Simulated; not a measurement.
# Al3Au: the cost of one run

Program: an electronic-structure code. Level of theory: DFT PBEsol, scalar-relativistic, plane waves, PAW. These are calculated values, not measurements.

## Step 1: The system as given

The structure is tetragonal, space group I4/mmm (No. 139). The conventional cell has a = 4.051 Å, b = 4.051 Å, c = 8.113 Å, α = 90.00°, β = 90.00°, γ = 90.00°. Around Al (site symmetry -4m2) lie 8 Al at 2.86 to 2.87 Å and 4 Au at 2.87 Å. Around Al (site symmetry 4/mmm) lie 4 Au at 2.86 Å and 8 Al at 2.87 Å. Au (site symmetry 4/mmm) has 12 Al at 2.86 to 2.87 Å in its first shell of neighbours.

Coordinates:

```
CELL_PARAMETERS angstrom
-2.02533 2.02533 4.05660
2.02533 -2.02533 4.05660
2.02533 2.02533 -4.05660
ATOMIC_POSITIONS crystal
Al 0.75000 0.25000 0.50000
Al 0.25000 0.75000 0.50000
Al 0.50000 0.50000 0.00000
Au 0.00000 0.00000 0.00000
```

The structure comes from the Materials Project (structure only).

## Step 2: A change within the space group

Against the listed cell: strain xx, yy, zz, yz, xz, xy = +3.4, +3.4, +6.4, +0.0, +0.0, +0.0 %.

Input file input.yaml:

```yaml
crystal:
  lattice:
    - [-2.0950652152, 2.0950652152, 4.317966738]
    - [2.0950652152, -2.0950652152, 4.317966738]
    - [2.0950652152, 2.0950652152, -4.317966738]
  atoms:
    - { symbol: Al, position: [0.75, 0.25, 0.5] }
    - { symbol: Al, position: [0.25, 0.75, 0.5] }
    - { symbol: Al, position: [0.5, 0.5, 0.0] }
    - { symbol: Au, position: [0.0, 0.0, 0.0] }
basis:
  ecutwfc: 420
kpoints:
  mp_grid: { grid: [12, 12, 12] }
hamiltonian:
  xc: pbesol
scf:
  occupations: { method: gaussian, width: 0.1 }
output:
  forces: true
  stress: true
  eigenvalues: true
```

On the command line:

```sh
> dft run input.yaml --threads 1 --pin off --max-ram 1331MiB --backend cpu --events-out ev --progress --plain --runs-dir out
```

**Question.** How long does this run take on 1 thread of Intel Xeon 6975P-C (Granite Rapids), shared host, and how much memory does it need?

About 6.3 s, with a peak of 0.52 GiB.
